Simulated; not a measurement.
# PbF2: what a guessed cell relaxes into, part 2 of 4

The task: take a trial cell of PbF2 to zero force and stress.

DFT PBE, scalar-relativistic, plane waves, PAW. Earlier steps stand in the parts before.

**4. Another rough relaxation**

The end of the coarse run is made exact in the group found at a tolerance of 0.06 Å and reduced to its primitive cell.

input.yaml reads:

```yaml
crystal:
  lattice:
    - [3.2899882776, 0.0, 0.0]
    - [0.0, 3.2899882776, 0.0]
    - [0.0, 0.0, 6.0342784875]
  atoms:
    - { symbol: Pb, position: [0.5, 0.5, 0.0] }
    - { symbol: F, position: [0.0, 0.0, 0.2067145203] }
    - { symbol: F, position: [0.0, 0.0, 0.7932854797] }
basis:
  ecutwfc: 420
kpoints:
  mp_grid: { grid: [6, 6, 4] }
hamiltonian:
  xc: pbe
scf:
  occupations: { method: gaussian, width: 0.1 }
  lower_state_search: "off"
output:
  forces: true
  stress: true
  eigenvalues: true
relax:
  adjacent_minimum: "off"
  f_tol: 0.04
  max_steps: 70
  cell: { stress_tol: 0.4 }
```

Launch:

```bash
$ dft run input.yaml --threads 1 --pin off --max-ram 2560MiB --backend cpu --events-out ev --progress --plain --runs-dir out
```

What it wrote, cut to the lines that bear on the results:

```text
[...]
relax step   2: F+E_penalty+E_count = -13523.58534758 eV  Δ(F+E_penalty+E_count) = -6.985e-9 eV  max|allowed force component| = 1.297e-2 eV/Å  Δτ_max = 0.0000 Å  P = +0.035 GPa  Ω = 65.315 Å³  stress off target by 1.73e-1 GPa  SCF on the basis re-selected at this cell (its energy is not [...]
SCF converged after 3 iterations
Free energy (F): -13523.585348 eV
[...]
E sigma→0 (E₀):  -13523.585348 eV
[...]
--- Relaxed structure (1 steps of the walk, 1 accepted, 1 SCFs on fresh bases) ---
  F+E_penalty+E_count = -13523.58534758 eV   max|allowed force component| = 1.297e-2 eV/Å   (the final SCF, on the basis selected at the relaxed cell)
  cell:  # Å, volume = 65.3152 Å³
    - [3.2899882776, 0.0, 0.0]
    - [0.0, 3.2899882776, 0.0]
    - [0.0, 0.0, 6.0342784875]
  atoms:
    - { symbol: Pb, position: [0.5, 0.5, 0.0] }
    - { symbol: F, position: [0.0, 0.0, 0.20671452029999998] }
    - { symbol: F, position: [0.0, 0.0, 0.7932854796999999] }
```

Run time: 2.2 s. Hardware: 1 thread of Intel Xeon 6975P-C (Granite Rapids), shared host; peak memory 0.4 GiB.

(Continued in part 3 of 4.)
